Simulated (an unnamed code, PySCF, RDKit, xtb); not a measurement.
**CH5CdNS: which of the isomers drawn lies lowest?**

Which of a sample of isomers of CH5CdNS is the most stable in the gas at 298.15 K, and what are its properties? The sample is small against all isomers, and the most stable one of this formula need not be in it. One structure proposed beforehand is put among the starts (marked given), to see whether the search confirms or beats it.

The funnel: GFN2-xTB relaxations, single points with a density functional, relaxations at PBE0-D4/def2-SVP, harmonic vibrations, and a last energy at a higher level. All values are calculated.

1 further run of the same task is left out (set aside as unsound or not needed).

## Step 1: Candidates

Isomers were drawn by moving bonds and hydrogen atoms under normal valences; this is a sample, not all of them. O–O, O–halogen and N–halogen bonds and N–N–N chains are not drawn. That gives 1 candidate.

| label | SMILES | spin |
| --- | --- | --- |
| c618 | C[S][Cd][NH2] | singlet |

Candidates are built by distance geometry, with a force field where one applies, in up to four conformers (letters a to d). 6 more come from a given structure, shaken or with two atoms exchanged.

## Step 2: First filter: tight binding

All 10 starts are relaxed the same way. One of them, c686 (given structure shaken), in full:

The input, start.xyz:

```xyz
9
c686
C     -0.568037     1.498532     0.718318
Cd     1.581837    -0.999376    -1.099441
N     -0.040968    -2.115315    -0.360483
S      1.379064     1.578622    -0.146769
H     -0.910460     0.012718    -0.574835
H     -0.554733     1.410869     1.491996
H     -0.304965     2.852639    -0.229496
H     -0.377488    -1.694294     1.146920
H      0.004528    -3.223490    -0.556499
```

Run with:

```console
$ xtb start.xyz --gfn 2 --opt
```

Output, cut to the lines that bear on the results:

```text
* xtb version 6.7.1
[...]
          :  # basis functions                  27          :
[...]
          :  # electrons                        22          :
[...]
          :  Hamiltonian                  GFN2-xTB          :
[...]
          :  net charge                          0          :
          :  unpaired electrons                  0          :
[...]
   *** convergence criteria satisfied after 18 iterations ***
[...]
   *** GEOMETRY OPTIMIZATION CONVERGED AFTER 27 ITERATIONS ***
[...]
   *** convergence criteria satisfied after 3 iterations ***
[...]
         ::                     SUMMARY                     ::
         :::::::::::::::::::::::::::::::::::::::::::::::::::::
         :: total energy             -11.403564992198 Eh    ::
         :: gradient norm              0.000607396778 Eh/a0 ::
         :: HOMO-LUMO gap              2.430323149530 eV    ::
         ::.................................................::
         :: SCC energy               -11.500639509328 Eh    ::
         :: -> isotropic ES            0.062555897000 Eh    ::
         :: -> anisotropic ES          0.002337592016 Eh    ::
         :: -> anisotropic XC          0.010535949478 Eh    ::
         :: -> dispersion             -0.005178556951 Eh    ::
         :: repulsion energy           0.097074517130 Eh    ::
         :: add. restraining           0.000000000000 Eh    ::
         :: total charge               0.000000000000 e     ::
         :::::::::::::::::::::::::::::::::::::::::::::::::::::
[...]
        11        2.0000           -0.3518081              -9.5732 (HOMO)
        12                         -0.2624954              -7.1429 (LUMO)
[...]
     #   Z          covCN         q      C6AA      α(0)
     1   6          3.764    -0.045    21.420     6.597
     2  48          1.647     0.357   193.485    26.699
     3   7          2.500    -0.475    32.596     8.479
     4  16          1.808    -0.326   155.228    20.970
     5   1          0.924     0.078     2.003     2.213
     6   1          0.925     0.056     2.250     2.346
     7   1          0.925     0.067     2.121     2.278
     8   1          0.863     0.144     1.442     1.881
     9   1          0.861     0.144     1.444     1.882
[...]
     #   Z sym  total        # sym  WBO       # sym  WBO       # sym  WBO
 ---------------------------------------------------------------------------
     1   6      3.984 --     4      1.003     7      0.982     6      0.972
                             5      0.949
     2  48      1.790 --     3      0.808     4      0.788
     3   7      3.031 --     9      0.951     8      0.934     2      0.808
                             4      0.326
     4  16      2.144 --     1      1.003     2      0.788     3      0.326
     5   1      0.994 --     1      0.949
     6   1      0.997 --     1      0.972
     7   1      0.996 --     1      0.982
     8   1      0.979 --     3      0.934
     9   1      0.979 --     3      0.951
 ---------------------------------------------------------------------------
[...]
molecular dipole:
                 x           y           z       tot (Debye)
 q only:        0.002      -0.660       0.289
   full:        0.320      -1.336       0.465       3.686
molecular quadrupole (traceless):
[...]
          | TOTAL ENERGY              -11.403564992198 Eh   |
          | GRADIENT NORM               0.000607396778 Eh/α |
          | HOMO-LUMO GAP               2.430323149530 eV   |
           -------------------------------------------------
[...]
```

## Step 3: Distinct minima at GFN2-xTB

10 of the 10 relaxations converged; 4 ended on a minimum already found. 6 distinct structures remain:

| label | start | SMILES after | spin | energy (kcal/mol) | note |
| --- | --- | --- | --- | --- | --- |
| c672 | altered | [CH3][NH][Cd][SH] ‡ | singlet | 0.0 |  |
| c838 | altered | C[S][Cd][NH2] | singlet | 4.8 |  |
| c618c | drawn | C[S][Cd][NH2] | singlet | 7.7 |  |
| c618d | drawn | C[S][Cd][NH2] | singlet | 7.9 |  |
| c890 | altered | [CH3][S].[Cd].[NH2] ‡ | triplet | 48.7 | loosely bound |
| c810 | altered | [CH3][S][N][CdH2] ‡ | triplet | 59.6 |  |

‡ marks the bonded skeleton alone, with all bonds drawn single: no Lewis structure was assigned that passes a check against the bond lengths.

GFN2-xTB has no spin polarisation, so it can't rank spin states and is rough for open shells.

## Step 4: Screening with a density functional

A choice of the minima (the low ones first, few conformers of a pattern, up to a cap) and the lowest that fell apart get a single point at r2SCAN-D4/def2-SVP on the tight-binding geometry, and one at HF/STO-3G for comparison. The lowest singlets are also tried as triplets at the same geometry (label ending in t). Within 30 kcal/mol but not screened, among others: c618d. The first, c838:

The input, input.yaml:

```yaml
basis:
  gaussian:
    orbitals: def2-SVP
crystal:
  periodic: [false, false, false]
  atoms:
    - {symbol: C, position_ang: [-0.372299, 1.811734, 0.131421]}
    - {symbol: Cd, position_ang: [1.482668, -0.581726, -0.624463]}
    - {symbol: "N", position_ang: [-0.118885, -1.764960, -0.040963]}
    - {symbol: S, position_ang: [1.253816, 1.820426, -0.706084]}
    - {symbol: H, position_ang: [-1.006164, 1.030190, -0.291072]}
    - {symbol: H, position_ang: [-0.229673, 1.665485, 1.201850]}
    - {symbol: H, position_ang: [-0.814966, 2.786952, -0.047148]}
    - {symbol: H, position_ang: [-0.142351, -1.772378, 0.981649]}
    - {symbol: H, position_ang: [-0.015234, -2.743996, -0.303398]}
magnetization:
  spin_polarized: false
  initial_magnetization: 0
hamiltonian:
  xc: r2scan
  dispersion: d4
scf:
  lower_state_search: "off"
output: {orbitals: {seedname: orbitals}}
```

Run with:

```console
$ dft run input.yaml --threads 2 --pin off --max-ram 5220MiB --events-out events.jsonl --progress --plain --runs-dir runs
```

Output, cut to the lines that bear on the results:

```text
Warning: RAYON_NUM_THREADS=2 ignored (pool sized by the plan → 2); use --threads N
Functional definition: r2SCAN
  name "r2SCAN"
[...]
1133 factors; their error is unknown
[...]
mean field -18001.69199743 eV, -661.5499789205 hartree, gradient 2.7e-6 eV, S^2 0.000000; 0 other end points of the search recorded, 0 dependent functions left out
reference -18001.69200997 eV, -661.5499793812 hartree; 27, 27 occupied and 75, 75 virtual orbitals, 1133 factors
Total energy: -18001.73944622 eV, -661.5517226314 hartree
Checks for a lower state left out: stability, starts, cluster_reference, orbital_swaps, neighbouring_geometries, increment
```

It took 2.2 s on 2 threads of Arm Neoverse V1, shared host.

Relative energies in kcal/mol, each column from its lowest structure that stays in one piece:

| label | SMILES | spin | GFN2-xTB | HF/STO-3G | r2SCAN-D4/def2-SVP |
| --- | --- | --- | --- | --- | --- |
| c618c | C[S][Cd][NH2] | singlet | 7.7 | 0.0 | 0.0 |
| c838 | C[S][Cd][NH2] | singlet | 4.8 | 2.3 | 0.0 |
| c672 | [CH3][NH][Cd][SH] ‡ | singlet | 0.0 | 12.6 | 5.9 |
| c890 | [CH3][S].[Cd].[NH2] ‡ | triplet | 48.7 | 94.1 | 42.1 |
| c672t | [CH3][NH][Cd][SH] ‡ | triplet | – | – | 42.3 |
| c618ct | C[S][Cd][NH2] | triplet | – | – | 48.7 |

‡ marks the bonded skeleton alone, with all bonds drawn single: no Lewis structure was assigned that passes a check against the bond lengths.

Measured from c618c, GFN2-xTB misplaces c672 by 14 kcal/mol against r2SCAN-D4/def2-SVP, so minima dropped on its energies alone could hide the lowest isomer.

## Step 5: Refinement at PBE0-D4/def2-SVP

3 candidates are relaxed at PBE0-D4/def2-SVP (chosen among the lowest in one piece). The first, c838:

The input, input.yaml:

```yaml
crystal:
  periodic: [false, false, false]
  atoms:
    - {symbol: C, position_ang: [-0.372299, 1.811734, 0.131421]}
    - {symbol: Cd, position_ang: [1.482668, -0.581726, -0.624463]}
    - {symbol: N, position_ang: [-0.118885, -1.764960, -0.040963]}
    - {symbol: S, position_ang: [1.253816, 1.820426, -0.706084]}
    - {symbol: H, position_ang: [-1.006164, 1.030190, -0.291072]}
    - {symbol: H, position_ang: [-0.229673, 1.665485, 1.201850]}
    - {symbol: H, position_ang: [-0.814966, 2.786952, -0.047148]}
    - {symbol: H, position_ang: [-0.142351, -1.772378, 0.981649]}
    - {symbol: H, position_ang: [-0.015234, -2.743996, -0.303398]}
basis:
  gaussian: {orbitals: def2-SVP}
hamiltonian: {xc: pbe0, dispersion: d4}
scf: {lower_state_search: "off"}
relax: {f_tol: 0.003}
```

Run with:

```console
$ dft run input.yaml --threads 2 --pin off --max-ram 5220MiB --events-out events.jsonl --progress --plain --runs-dir runs
```

Output, cut to the lines that bear on the results:

```text
Warning: RAYON_NUM_THREADS=2 ignored (pool sized by the plan → 2); use --threads N
[...]
Functional definition: PBE0
  name "PBE0"
[...]
1112 factors; integrals over basis functions are off by at most 3.7e-4 eV
[...]
mean field -17995.31100507 eV, -661.3154817765 hartree, gradient 1.7e-6 eV, S^2 0.000000; 0 other end points of the search recorded, 0 dependent functions left out
[...]
reference -17995.31103701 eV, -661.3154829502 hartree; 27, 27 occupied and 75, 75 virtual orbitals, 1112 factors
relax step   1: F+E_penalty+E_count = -17995.47910357 eV  Δ(F+E_penalty+E_count) = +0.000e0 eV  max|allowed force component| = 8.189e-1 eV/Å  Δτ_max = 0.0000 Å  (18 SCF iters, accepted)
[...]
relax step   5: F+E_penalty+E_count = -17996.03845677 eV  Δ(F+E_penalty+E_count) = -9.095e-2 eV  max|allowed force component| = 4.476e-1 eV/Å  Δτ_max = 0.1950 Å  (20 SCF iters, accepted)
[...]
Atom 0 at    -0.426593     2.398411     0.031945 Å, force     0.000654    -0.000037     0.000080 eV/Å
Atom 1 at     0.645747    -0.687292    -0.167017 Å, force    -0.000773    -0.000007    -0.000168 eV/Å
Atom 2 at     0.127896    -2.584019     0.232636 Å, force     0.001139    -0.000831     0.000090 eV/Å
Atom 3 at     1.091064     1.572468    -0.567424 Å, force    -0.000308     0.000716     0.000075 eV/Å
Atom 4 at    -1.319913     2.088791    -0.528041 Å, force     0.000411     0.000198     0.000544 eV/Å
Atom 5 at    -0.594146     2.236470     1.105811 Å, force    -0.000313     0.000263    -0.000955 eV/Å
Atom 6 at    -0.278451     3.475464    -0.131235 Å, force    -0.000075    -0.001276     0.000216 eV/Å
Atom 7 at     0.725844    -3.057298     0.907749 Å, force    -0.000279     0.000289     0.000458 eV/Å
Atom 8 at     0.065464    -3.191269    -0.582632 Å, force    -0.000455     0.000685    -0.000338 eV/Å
Dipole moment:    -0.089972    -0.211504     0.059107 e Å
Checks for a lower state left out: stability, starts, cluster_reference, orbital_swaps, neighbouring_geometries, increment
```

Run time: 37 s. Hardware: 2 threads of Arm Neoverse V1, shared host.

Energy change by step (eV): 0.0000, -0.1969, -0.3403, -0.4684, -0.5594, -0.6318, -0.6946, -0.7254, -0.7305, -0.7449, -0.7456, -0.7458, -0.7460, -0.7461, -0.7461, -0.7461.

After the run. Bond lengths: Cd2–N3 2.006 Å, C1–S4 1.829 Å, Cd2–S4 2.338 Å, C1–H5 1.099 Å, C1–H6 1.099 Å, C1–H7 1.099 Å, N3–H8 1.018 Å, N3–H9 1.018 Å. Some angles: N3–Cd2–S4 175.6°, C1–S4–Cd2 102.8°, Cd2–N3–H8 114.8°, Cd2–N3–H9 114.8°, S4–C1–H5 112.4°, S4–C1–H6 112.3°, S4–C1–H7 106.4°, H8–N3–H9 106.8°, H5–C1–H6 109.4°, H5–C1–H7 108.1°.

## Step 6: The relaxed candidates

| label | spin | r2SCAN-D4/def2-SVP (kcal/mol) | PBE0-D4/def2-SVP, relaxed (kcal/mol) | time | note |
| --- | --- | --- | --- | --- | --- |
| c838 | singlet | 0.0 | 0.0 | 37 s |  |
| c618c | singlet | 0.0 | 0.0 | 45 s | same minimum as c838 |
| c672 | singlet | 5.9 | 1.8 | 38 s |  |

c838: Bond lengths: Cd2–N3 2.006 Å, C1–S4 1.829 Å, Cd2–S4 2.338 Å, C1–H5 1.099 Å, C1–H6 1.099 Å, C1–H7 1.099 Å, N3–H8 1.018 Å, N3–H9 1.018 Å. Some angles: N3–Cd2–S4 175.6°, C1–S4–Cd2 102.8°, Cd2–N3–H8 114.8°, Cd2–N3–H9 114.8°, S4–C1–H5 112.4°, S4–C1–H6 112.3°, S4–C1–H7 106.4°, H8–N3–H9 106.8°, H5–C1–H6 109.4°, H5–C1–H7 108.1°.

c618c: Bond lengths: Cd2–N3 2.006 Å, C1–S4 1.829 Å, Cd2–S4 2.338 Å, C1–H5 1.099 Å, C1–H6 1.099 Å, C1–H7 1.099 Å, N3–H8 1.018 Å, N3–H9 1.018 Å. Some angles: N3–Cd2–S4 175.7°, C1–S4–Cd2 102.8°, Cd2–N3–H8 114.8°, Cd2–N3–H9 114.8°, S4–C1–H5 112.3°, S4–C1–H6 112.4°, S4–C1–H7 106.4°, H8–N3–H9 106.8°, H5–C1–H6 109.4°, H5–C1–H7 108.1°.

c672: Bond lengths: C1–N3 1.443 Å, Cd2–N3 1.998 Å, Cd2–S4 2.336 Å, C1–H5 1.102 Å, C1–H6 1.110 Å, C1–H7 1.107 Å, S4–H8 1.352 Å, N3–H9 1.015 Å. Some angles: C1–N3–Cd2 125.2°, N3–Cd2–S4 176.2°, C1–N3–H9 111.8°, Cd2–N3–H9 115.6°, N3–C1–H5 110.7°, N3–C1–H6 115.4°, N3–C1–H7 111.3°, Cd2–S4–H8 94.0°, H5–C1–H6 106.4°, H5–C1–H7 105.9°.

## Step 7: Harmonic analysis of the finalists

The lowest few in one piece go on as finalists. Harmonic vibrations at PBE0-D4/def2-SVP test each finalist and give the zero-point energy and the thermal terms. The first, c838:

The input, input.yaml:

```yaml
crystal:
  periodic: [false, false, false]
  atoms:
    - {symbol: C, position_ang: [-0.426593, 2.398411, 0.031945]}
    - {symbol: Cd, position_ang: [0.645747, -0.687292, -0.167017]}
    - {symbol: "N", position_ang: [0.127896, -2.584019, 0.232636]}
    - {symbol: S, position_ang: [1.091064, 1.572468, -0.567424]}
    - {symbol: H, position_ang: [-1.319913, 2.088791, -0.528041]}
    - {symbol: H, position_ang: [-0.594146, 2.236470, 1.105811]}
    - {symbol: H, position_ang: [-0.278451, 3.475464, -0.131235]}
    - {symbol: H, position_ang: [0.725844, -3.057298, 0.907749]}
    - {symbol: H, position_ang: [0.065464, -3.191269, -0.582632]}
basis:
  gaussian:
    orbitals: def2-SVP
hamiltonian:
  xc: {name: PBE0}
  dispersion: d4
scf:
  lower_state_search: off
phonons: {}
```

Run with:

```console
$ dft run input.yaml --threads 2 --pin off --max-ram 5220MiB --events-out events.jsonl --progress --plain --runs-dir runs
```

Output, cut to the lines that bear on the results:

```text
Warning: RAYON_NUM_THREADS=2 ignored (pool sized by the plan → 2); use --threads N
[... 2 set-up lines as earlier in the session ...]
[...]
1111 factors; integrals over basis functions are off by at most 3.8e-4 eV
[...]
mean field -17996.07493825 eV, -661.3435558030 hartree, gradient 1.4e-6 eV, S^2 0.000000; 0 other end points of the search recorded, 0 dependent functions left out
[...]
reference -17996.07497210 eV, -661.3435570470 hartree; 27, 27 occupied and 75, 75 virtual orbitals, 1111 factors
[...]
1111 factors; integrals over basis functions are off by at most 3.8e-4 eV
mean field -17996.07479679 eV, -661.3435506044 hartree, gradient 1.4e-6 eV, S^2 0.000000; 0 other end points of the search recorded, 0 dependent functions left out
[...]
reference -17996.07483063 eV, -661.3435518481 hartree; 27, 27 occupied and 75, 75 virtual orbitals, 1111 factors
[...]
Atom 2 at     0.127896    -2.584019     0.232636 Å, force     0.001120    -0.000880     0.000077 eV/Å
Atom 3 at     1.091064     1.572468    -0.567424 Å, force    -0.000328     0.000720     0.000055 eV/Å
Atom 4 at    -1.319913     2.088791    -0.528041 Å, force     0.000400     0.000218     0.000550 eV/Å
Atom 5 at    -0.594146     2.236470     1.105811 Å, force    -0.000323     0.000272    -0.000948 eV/Å
Atom 6 at    -0.278451     3.475464    -0.131235 Å, force    -0.000076    -0.001268     0.000217 eV/Å
Atom 7 at     0.725844    -3.057298     0.907749 Å, force    -0.000276     0.000289     0.000458 eV/Å
Atom 8 at     0.065464    -3.191269    -0.582632 Å, force    -0.000446     0.000695    -0.000340 eV/Å
Dipole moment:    -0.089973    -0.211503     0.059107 e Å
Vibrations: 89.73 98.47 128.63 147.86 178.65 349.16 475.50 605.19 724.04 756.73 956.63 969.61 1335.75 1454.06 1455.78 1531.24 3065.21 3174.71 3175.56 3549.28 3648.26 cm⁻¹, zero-point energy 1.727721 eV
Checks for a lower state left out: stability, starts, cluster_reference, orbital_swaps, neighbouring_geometries, increment
```

Wall time 1.7 min (2 threads of Arm Neoverse V1, shared host).

## Step 8: Thermal terms of the finalists

At 298.15 K and 1 atm, ideal gas, rigid rotor and harmonic oscillator:

| label | SMILES | spin | point group | lowest mode (cm⁻¹) | zero-point (kcal/mol) | G − E (kcal/mol) |
| --- | --- | --- | --- | --- | --- | --- |
| c838 | C[S][Cd][NH2] | singlet | Cs | 90 | 39.8 | 19.2 |
| c672 | [CH3][NH][Cd][SH] ‡ | singlet | C1 | 77 | 39.0 | 18.1 |

Chiral structures get −RT ln 2 for their mirror image.

‡ marks the bonded skeleton alone, with all bonds drawn single: no Lewis structure was assigned that passes a check against the bond lengths.

## Step 9: Last filter: a higher level

Single points at CCSD(T)/def2-SVP + MP2/def2-TZVPP - MP2/def2-SVP on the refined geometries decide the order.

c838, CCSD(T)/def2-SVP:

input.yaml: that of step 7 with these lines changed.

```diff
@@ -5,3 +5,3 @@
     - {symbol: Cd, position_ang: [0.645747, -0.687292, -0.167017]}
-    - {symbol: "N", position_ang: [0.127896, -2.584019, 0.232636]}
+    - {symbol: N, position_ang: [0.127896, -2.584019, 0.232636]}
     - {symbol: S, position_ang: [1.091064, 1.572468, -0.567424]}
@@ -15,7 +15,4 @@
     orbitals: def2-SVP
-hamiltonian:
-  xc: {name: PBE0}
-  dispersion: d4
-scf:
-  lower_state_search: off
-phonons: {}
+correlation:
+  method: ccsd_t
+  frozen_orbitals: {C: 1, "N": 1, Cd: 0, S: 5, H: 0}
```

Run with:

```console
$ dft run input.yaml --threads 2 --pin off --max-ram 5220MiB --events-out events.jsonl --progress --plain --runs-dir runs
```

Output, cut to the lines that bear on the results:

```text
Warning: RAYON_NUM_THREADS=2 ignored (pool sized by the plan → 2); use --threads N
Functional definition: HF
  name "HF"
[...]
1041 factors; integrals over basis functions are off by at most 1.2e-3 eV
[...]
mean field -17943.07770452 eV, -659.3959433861 hartree, gradient 7.5e-6 eV, S^2 0.000000; 0 other end points of the search recorded, 0 dependent functions left out
7 core orbitals not correlated: weight in the atoms' cores, before any rotation towards them, 1.000 or more for the frozen orbitals, at most 0.000 for the correlated occupied ones
reference -17943.07770452 eV, -659.3959433861 hartree; 20, 20 occupied and 75, 75 virtual orbitals, 1041 factors
second order -22.58108106 eV of doubles, -0.00000000 eV of singles
cycle   1  -22.51906238 eV  change    6.2e-2 eV  update   1.2e-1
[...]
cycle  10  -23.16860865 eV  change   -3.1e-5 eV  update   3.5e-5
perturbative correction -0.64844658 eV, -0.0238299724 hartree
Total energy: -17966.89475975 eV, -660.2712040222 hartree
```

It took 17 s on 2 threads of Arm Neoverse V1, shared host; peak memory 0.52 GiB.

## Step 10: c838 at MP2/def2-TZVPP

input.yaml: that of step 9 with these lines changed.

```diff
@@ -13,6 +13,3 @@
 basis:
-  gaussian:
-    orbitals: def2-SVP
-correlation:
-  method: ccsd_t
-  frozen_orbitals: {C: 1, "N": 1, Cd: 0, S: 5, H: 0}
+  gaussian: {orbitals: def2-TZVPP}
+correlation: {method: mp2, frozen_orbitals: {C: 1, "N": 1, Cd: 0, S: 5, H: 0}}
```

Run with:

```console
$ dft run input.yaml --threads 2 --pin off --max-ram 5220MiB --events-out events.jsonl --progress --plain --runs-dir runs
```

Output:

```text
Warning: RAYON_NUM_THREADS=2 ignored (pool sized by the plan → 2); use --threads N
[... 2 set-up lines as earlier in the session ...]
  exchange = exact_x
  correlation = 0
1396 factors; integrals over basis functions are off by at most 1.2e-3 eV
mean field evaluation 1: about -17946.6350 eV, gradient 4.2e1 eV
mean field evaluation 2: about -17947.0164 eV, gradient 4.2e1 eV
mean field evaluation 4: about -17950.9635 eV, gradient 4.0e0 eV
mean field evaluation 8: about -17951.0259 eV, gradient 2.9e-1 eV
mean field -17951.02653243 eV, -659.6880574238 hartree, gradient 3.3e-6 eV, S^2 0.000000; 0 other end points of the search recorded, 0 dependent functions left out
7 core orbitals not correlated: weight in the atoms' cores, before any rotation towards them, 1.000 or more for the frozen orbitals, at most 0.000 for the correlated occupied ones
reference -17951.02653243 eV, -659.6880574238 hartree; 20, 20 occupied and 203, 203 virtual orbitals, 1396 factors
second order -35.22648512 eV of doubles, -0.00000000 eV of singles
Total energy: -17986.25301755 eV, -660.9826068747 hartree
```

Run time: 5.1 s. Hardware: 2 threads of Arm Neoverse V1, shared host.

[end of part 1 of 2]
